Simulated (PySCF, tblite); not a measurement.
# C₄H₁₁PSeSi: geometry, infrared bands and NMR shifts

Wanted: the infrared bands and NMR shifts of C₄H₁₁PSeSi (`[Se]=[PH]1CC[SiH2]CC1`), by calculation.

The runs use tblite 0.8.0 and PySCF 2.14.0, with density-fitted response routines of our own; the level of theory stands in each step. All values are computed, except where a source is named. Atoms count from 0, in the outputs and in this text.

## 1. The molecule as given

18 atoms, charge 0, multiplicity 1; geometry from: force field or distance geometry start.

Bonds of the start (Å): Se0–P1 2.20, P1–C2 1.81, C2–C3 1.53, C3–Si4 1.87, Si4–C5 1.88, C5–C6 1.52, C6–P1 1.80, P1–H7 1.41, C2–H8 1.10, C2–H9 1.09, C3–H10 1.09, C3–H11 1.12, Si4–H12 1.44, Si4–H13 1.47, C5–H14 1.10, C5–H15 1.11, C6–H16 1.12, C6–H17 1.09.

## 2. Geometry optimisation with GFN2-xTB

Job settings and geometry (Å):

```
{"job": {"kind": "relax", "xc": "GFN2-xTB", "basis": "xTB"}, "charge": 0, "multiplicity": 1}
Se    -2.215300    -1.313500    -1.016600
P     -1.310500    -0.387800     0.765700
C      0.159900    -1.450600     0.721200
C      0.974800    -1.229100    -0.558100
Si     1.426500     0.583500    -0.475600
C     -0.214100     1.450600    -0.801700
C     -0.966200     1.357200     0.511300
H     -2.091600    -0.645800     1.910000
H     -0.139400    -2.508200     0.705100
H      0.853900    -1.295800     1.553300
H      0.342700    -1.409300    -1.433200
H      1.898800    -1.862900    -0.539100
H      2.461100     0.957400    -1.410000
H      1.809600     0.804900     0.929700
H     -0.083100     2.490600    -1.150100
H     -0.807300     0.815700    -1.491400
H     -0.249300     1.664800     1.313200
H     -1.859200     1.984600     0.454600
```

Started as:

```console
$ OMP_NUM_THREADS=1 python probes_run.py task.json out
```

The driver reads the jobs from task.json and runs them one after another.

Standard output:

```text
step      E/eV     max force
  0    -587.38265    3.595
  1    -587.66568    2.017
  2    -587.85259    1.510
  3    -587.93241    1.327
  4    -588.12554    0.458
  5    -588.15339    0.417
  6    -588.22450    0.444
  7    -588.25625    0.451
  8    -588.29262    0.352
  9    -588.31448    0.305
 10    -588.33567    0.308
 11    -588.35090    0.322
 12    -588.36543    0.314
 13    -588.38005    0.330
 14    -588.39309    0.269
 15    -588.40224    0.185
 16    -588.40930    0.169
 17    -588.41564    0.159
 18    -588.42061    0.146
 19    -588.42389    0.101
 20    -588.42644    0.139
 21    -588.42950    0.142
 22    -588.43360    0.152
 23    -588.43785    0.148
 24    -588.44104    0.117
 25    -588.44347    0.117
 26    -588.44580    0.129
 27    -588.44798    0.113
 28    -588.44981    0.111
 29    -588.45140    0.105
 30    -588.45305    0.126
 31    -588.45484    0.127
 32    -588.45652    0.106
 33    -588.45793    0.104
 34    -588.45930    0.088
 35    -588.46084    0.099
 36    -588.46269    0.098
 37    -588.46457    0.108
 38    -588.46600    0.090
 39    -588.46698    0.077
 40    -588.46781    0.082
 41    -588.46875    0.079
 42    -588.46984    0.098
 43    -588.47088    0.089
 44    -588.47177    0.070
 45    -588.47265    0.082
 46    -588.47369    0.087
 47    -588.47478    0.095
 48    -588.47559    0.069
 49    -588.47609    0.052
 50    -588.47651    0.050
 51    -588.47706    0.064
 52    -588.47773    0.078
 53    -588.47836    0.058
 54    -588.47881    0.058
 55    -588.47921    0.058
 56    -588.47963    0.065
 57    -588.48003    0.049
 58    -588.48029    0.032
 59    -588.48043    0.027
 60    -588.48056    0.026
 61    -588.48071    0.034
 62    -588.48083    0.025
 63    -588.48090    0.021
 64    -588.48094    0.014
 65    -588.48097    0.015
 66    -588.48102    0.018
 67    -588.48106    0.015
 68    -588.48110    0.010
 69    -588.48112    0.010
 70    -588.48114    0.011
 71    -588.48117    0.013
 72    -588.48119    0.010
```

The steps of the relaxation: (not every step is listed)

| step | energy from step 0 (eV) | largest force (eV/Å) |
| --- | --- | --- |
| 0 | 0.0000 | 3.5945 |
| 1 | -0.2830 | 2.0168 |
| 2 | -0.4699 | 1.5103 |
| 3 | -0.5498 | 1.3272 |
| 4 | -0.7429 | 0.4584 |
| 5 | -0.7707 | 0.4175 |
| 6 | -0.8419 | 0.4440 |
| 7 | -0.8736 | 0.4514 |
| 8 | -0.9100 | 0.3522 |
| 13 | -0.9974 | 0.3301 |
| 18 | -1.0380 | 0.1460 |
| 23 | -1.0552 | 0.1475 |
| 28 | -1.0672 | 0.1109 |
| 33 | -1.0753 | 0.1036 |
| 38 | -1.0833 | 0.0899 |
| 43 | -1.0882 | 0.0893 |
| 48 | -1.0929 | 0.0686 |
| 53 | -1.0957 | 0.0584 |
| 58 | -1.0976 | 0.0317 |
| 63 | -1.0983 | 0.0207 |
| 67 | -1.0984 | 0.0149 |
| 68 | -1.0984 | 0.0105 |
| 69 | -1.0985 | 0.0103 |
| 70 | -1.0985 | 0.0114 |
| 71 | -1.0985 | 0.0129 |
| 72 | -1.0985 | 0.0097 |

Distances of close pairs at the start and the end, largest changes first:

| bond | before (Å) | after (Å) | change (Å) |
| --- | --- | --- | --- |
| Se0–P1 | 2.203 | 2.078 | -0.124 |
| P1–C6 | 1.797 | 1.836 | +0.040 |
| C3–Si4 | 1.870 | 1.904 | +0.034 |
| C3–H11 | 1.121 | 1.091 | -0.030 |
| C6–H16 | 1.119 | 1.093 | -0.025 |
| P1–C2 | 1.815 | 1.836 | +0.022 |
| Si4–C5 | 1.884 | 1.905 | +0.021 |
| Si4–H12 | 1.443 | 1.461 | +0.018 |

The next job starts from the end point, and lists it.

## 3. Infrared spectrum with GFN2-xTB

Job settings and geometry (Å):

```
{"job": {"kind": "ir", "xc": "GFN2-xTB", "basis": "xTB"}, "charge": 0, "multiplicity": 1}
Se    -2.516134    -1.196333    -1.161874
P     -1.429642    -0.565170     0.493557
C      0.149180    -1.454354     0.792435
C      1.065069    -1.257028    -0.410330
Si     1.504454     0.580732    -0.644743
C     -0.133754     1.551727    -0.679102
C     -1.002729     1.220410     0.529181
H     -2.085099    -0.726169     1.723626
H     -0.099404    -2.512215     0.933533
H      0.605284    -1.079462     1.712806
H      0.544748    -1.623339    -1.299284
H      1.959284    -1.871043    -0.295426
H      2.234700     0.772968    -1.895685
H      2.285648     1.023752     0.521556
H      0.040765     2.627794    -0.720256
H     -0.691738     1.290293    -1.582119
H     -0.492060     1.448495     1.468661
H     -1.947330     1.775261     0.501810
```

Standard output:

```text
mode    cm-1     km/mol
  1      65.9      3.10
  2     122.8      2.56
  3     151.5      0.41
  4     218.4      0.06
  5     228.4      0.05
  6     276.3      4.88
  7     305.4      0.22
  8     396.4      8.09
  9     468.5      4.84
 10     508.5     68.27
 11     567.8      1.74
 12     632.2     38.03
 13     651.8      0.11
 14     684.6     75.26
 15     686.8      8.57
 16     706.1     52.25
 17     745.0    114.13
 18     784.3    387.97
 19     792.6    191.63
 20     813.0     97.93
 21     822.6     40.76
 22     842.9     38.56
 23     895.4    123.50
 24    1037.2      5.10
 25    1046.0     20.24
 26    1051.0      9.76
 27    1062.7    105.60
 28    1128.0      2.39
 29    1137.4      4.27
 30    1246.8      0.06
 31    1253.1      0.75
 32    1279.9      0.47
 33    1284.5     14.52
 34    1424.3      0.68
 35    1431.8      5.24
 36    1465.3     11.38
 37    1468.4      3.53
 38    2174.8    262.35
 39    2200.0    300.51
 40    2291.7    314.82
 41    2916.3      8.36
 42    2918.5     27.75
 43    2936.6      0.73
 44    2939.6     32.84
 45    2957.7      9.19
 46    2961.6     45.40
 47    2982.0     29.44
 48    2985.3     33.76
```

The strongest bands and the atoms that carry them (share of the mass-weighted mode):

| cm⁻¹ | km/mol | atoms |
| --- | --- | --- |
| 745 | 114.1 | H13 46 %, H12 30 % |
| 784 | 388.0 | H7 14 %, H12 11 % |
| 793 | 191.6 | Si4 30 %, C3 12 %, C5 12 %, H7 10 % |
| 895 | 123.5 | H7 16 %, P1 10 % |
| 1063 | 105.6 | H15 15 %, H16 15 %, H9 14 %, H10 14 % |
| 2175 | 262.4 | H7 97 % |
| 2200 | 300.5 | H13 97 % |
| 2292 | 314.8 | H12 97 % |

## 4. NMR shieldings: PBE0/pcSseg-1

The job, as its differences from that of step 3:

```diff
@@ -1,2 +1,2 @@
-{"job": {"kind": "ir", "xc": "GFN2-xTB", "basis": "xTB"}, "charge": 0, "multiplicity": 1}
+{"job": {"kind": "nmr", "xc": "PBE0", "basis": "pcSseg-1"}, "charge": 0, "multiplicity": 1}
 Se    -2.516134    -1.196333    -1.161874
```

Method: GIAO PBE0/pcSseg-1 NMR shielding, non-relativistic, gas phase.

Standard output:

```text
coarse grid: 68072 points
cycle   1  E = -3190.3827837492  dE = -2.047e-01  |g| = 7.538e-01  |ddm| = 4.010e+00
cycle   2  E = -3190.3625709624  dE =  2.021e-02  |g| = 5.781e-01  |ddm| = 1.498e+00
cycle   3  E = -3190.4380339614  dE = -7.546e-02  |g| = 2.171e-01  |ddm| = 1.108e+00
cycle   4  E = -3190.4499876387  dE = -1.195e-02  |g| = 4.606e-02  |ddm| = 3.241e-01
cycle   5  E = -3190.4502579772  dE = -2.703e-04  |g| = 1.780e-02  |ddm| = 7.730e-02
cycle   6  E = -3190.4503532922  dE = -9.531e-05  |g| = 2.181e-03  |ddm| = 3.285e-02
cycle   7  E = -3190.4503545728  dE = -1.281e-06  |g| = 4.682e-04  |ddm| = 3.682e-03
final grid: 140856 points
cycle   8  E = -3190.4503873257  dE = -1.076e-07  |g| = 3.938e-04  |ddm| = 2.844e-03
cycle   9  E = -3190.4503873269  dE = -1.160e-09  |g| = 3.841e-04  |ddm| = 1.012e-03
cycle  10  E = -3190.4503873623  dE = -3.541e-08  |g| = 7.748e-05  |ddm| = 5.861e-04
cycle  11  E = -3190.4503873640  dE = -1.690e-09  |g| = 1.129e-05  |ddm| = 1.388e-04
cycle  12  E = -3190.4503873640  dE = -2.819e-11  |g| = 2.830e-06  |ddm| = 1.532e-05
converged SCF energy = -3190.4503873640

GIAO shielding tensors (ppm)
atom      isotropic    diamagn.    paramagn.     s11        s22        s33       span
  0 Se    2333.446    3000.980    -667.534   1988.877   2452.559   2558.903    570.027
  1 P      321.430     964.267    -642.838    229.817    258.084    476.389    246.572
  2 C      155.168     255.485    -100.316    139.224    154.133    172.147     32.923
  3 C      185.023     252.226     -67.203    178.100    186.863    190.106     12.006
  4 Si     394.231     879.653    -485.422    374.824    395.048    412.819     37.995
  5 C      184.966     252.162     -67.195    178.184    186.779    189.936     11.753
  6 C      155.029     255.408    -100.378    138.828    154.058    172.202     33.374
  7 H       24.626      28.243      -3.617     19.118     21.700     33.060     13.942
  8 H       29.525      30.133      -0.608     24.886     26.930     36.759     11.873
  9 H       29.667      32.177      -2.510     26.396     27.295     35.310      8.914
 10 H       29.487      30.777      -1.290     23.622     30.902     33.937     10.315
 11 H       30.869      29.643       1.226     25.184     27.591     39.833     14.649
 12 H       27.626      28.645      -1.019     24.272     24.608     33.997      9.725
 13 H       27.755      29.278      -1.523     24.300     25.472     33.493      9.193
 14 H       30.864      29.617       1.247     25.179     27.603     39.811     14.632
 15 H       29.514      30.761      -1.247     23.716     30.876     33.950     10.234
 16 H       29.662      32.140      -2.479     26.384     27.273     35.329      8.946
 17 H       29.522      30.112      -0.590     24.889     26.967     36.711     11.822
```

Wall time 2.4 min (1 thread, shared host).

The references, computed at this level on geometries of the same kind, shield at (ppm): 1H TMS 31.72, 13C TMS 186.9, 29Si TMS 349.2, 31P H3PO4 318.4, 77Se Me2Se 1758. Their shielding less the atom's gives the shift. The references are single molecules in the gas phase, so shifts against H2O, NH3, PH3, H3PO4 or CFCl3 are not on the usual liquid scales and can be off by tens of ppm. Atoms listed in one row are averaged.

| atoms | environment | σ (ppm) | δ (ppm) |
| --- | --- | --- | --- |
| C2, C6 | sp3 CH2 bonded to P | 155.1 | 31.8 |
| C3, C5 | sp3 CH2 bonded to Si | 185.0 | 1.9 |
| H7 | hydrogen on a phosphorus bonded to 2 C, Se, in a 6-membered ring | 24.63 | 7.09 |
| H12 | hydrogen on a silicon bonded to 2 C, in a 6-membered ring | 27.63 | 4.09 |
| H13 | hydrogen on a silicon bonded to 2 C, in a 6-membered ring | 27.76 | 3.96 |
| H10, H15 | hydrogen on an sp3 CH2 bonded to Si | 29.50 | 2.22 |
| H8, H17 | hydrogen on an sp3 CH2 bonded to P | 29.52 | 2.19 |
| H9, H16 | hydrogen on an sp3 CH2 bonded to P | 29.66 | 2.05 |
| H11, H14 | hydrogen on an sp3 CH2 bonded to Si | 30.87 | 0.85 |
| Se0 | selenium bonded to P | 2333 | -575 |
| P1 | phosphorus bonded to 2 C, Se, H, in a 6-membered ring | 321.4 | -3.1 |
| Si4 | silicon bonded to 2 C, 2 H, in a 6-membered ring | 394.2 | -45.1 |

The run also stored atomic charges by several schemes (e):

| atoms | Mulliken | IAO | Hirshfeld | ESP fit |
| --- | --- | --- | --- | --- |
| Se0 | -0.43 | -0.57 | -0.30 | -0.26 |
| P1 | 0.39 | 0.87 | 0.31 | -0.17 |
| C2, C6 | -0.40 | -0.47 | -0.10 | -0.17 |
| C3, C5 | -0.53 | -0.54 | -0.16 | -0.27 |
| Si4 | 0.66 | 0.75 | 0.34 | 0.43 |

Mayer bond orders: Se0–P1 1.53, P1–C2 0.91, C2–C3 1.02, C3–Si4 0.90, Si4–C5 0.90, C5–C6 1.03, C6–P1 0.91.

Ring of atoms P1, C2, C3, Si4, C5, C6: NICS(0) -2.4, NICS(1) -2.5, NICS(1)zz 3.8 ppm (means of both faces).

Orbitals, density, ELF and potential are computed afterwards from the orbital file.

Frontier orbitals at PBE0/pcSseg-1, with the share of their density that lies nearest to each atom:

| orbital | energy (eV) | lies on |
| --- | --- | --- |
| HOMO | -6.14 | Se0 80 % |
| LUMO | 0.37 | H7 19 %; P1 16 %; Se0 7 % |

ELF in a plane through or near 8 of the atoms.

Values, 10 rows by 14 columns:
```
0.00 0.00 0.00 0.00 0.00 0.00 0.00 0.00 0.00 0.00 0.00 0.00 0.00 0.00
0.00 0.00 0.00 0.00 0.00 0.01 0.14 0.26 0.04 0.00 0.00 0.00 0.00 0.00
0.00 0.00 0.00 0.00 0.00 0.18 0.91 0.97 0.59 0.02 0.00 0.00 0.00 0.00
0.00 0.00 0.18 0.94 0.63 0.41 0.09 0.57 0.35 0.20 0.86 0.78 0.01 0.00
0.00 0.00 0.51 0.98 0.94 0.48 0.82 0.38 0.89 0.34 0.99 0.96 0.11 0.00
0.00 0.00 0.01 0.10 0.55 0.75 0.33 0.17 0.64 0.80 0.28 0.03 0.00 0.00
0.00 0.00 0.40 0.99 0.99 0.70 0.24 0.58 0.86 0.78 1.00 0.97 0.03 0.00
0.00 0.00 0.00 0.06 0.03 0.10 0.83 0.92 0.31 0.02 0.10 0.02 0.00 0.00
0.00 0.00 0.00 0.00 0.00 0.01 0.13 0.19 0.02 0.00 0.00 0.00 0.00 0.00
0.00 0.00 0.00 0.00 0.00 0.00 0.00 0.00 0.00 0.00 0.00 0.00 0.00 0.00
```
The map spans 10.1 Å across and 11.1 Å up, centred on the molecule. Atoms in the plane (x, y in Å): P1 (0.0, -1.6), C3 (1.5, 0.7), Si4 (0.0, 1.7), C5 (-1.5, 0.7), H8 (2.3, -1.3), H11 (2.5, 1.2), H14 (-2.4, 1.2), H17 (-2.4, -1.3).

On the surface of density 0.002 e/bohr³ the electrostatic potential runs from -1.29 V near Se0 to 1.27 V near H16.

## 5. Outcome

```
                                                               quantity                                         value
                              strongest single infrared mode (GFN2-xTB)                          784 cm⁻¹, 388 km/mol
                                           zero-point energy (GFN2-xTB)                                 85.7 kcal/mol
13C shifts against TMS (PBE0/pcSseg-1, means over atoms taken as alike)                                 31.8, 1.9 ppm
 1H shifts against TMS (PBE0/pcSseg-1, means over atoms taken as alike)  7.09, 4.09, 3.96, 2.22, 2.19, 2.05, 0.85 ppm
                              77Se shifts against Me2Se (PBE0/pcSseg-1)                                      -575 ppm
                               31P shifts against H3PO4 (PBE0/pcSseg-1)                                      -3.1 ppm
                                29Si shifts against TMS (PBE0/pcSseg-1)                                     -45.1 ppm
                                  surface potential, least and greatest                            -1.29 V and 1.27 V
```

**Reading.** The optimisation took 72 steps and gained 1.099 eV; among the close pairs (by a distance rule), Se0–P1 changed most, from 2.203 to 2.078 Å. No mode is imaginary among the 48: a minimum at this level. The strongest single mode, at 784 cm⁻¹, is spread over many atoms; the largest shares are those of H7, H12. GFN2-xTB is a fitted tight-binding method: band positions and strengths are rough. Its intensities can rank the bands wrongly. At PBE0/pcSseg-1: The largest span, 570 ppm, is at Se0, where the paramagnetic term is -668 ppm. Spin-orbit coupling is left out, which matters for shieldings and couplings at and beside the heavy atoms.
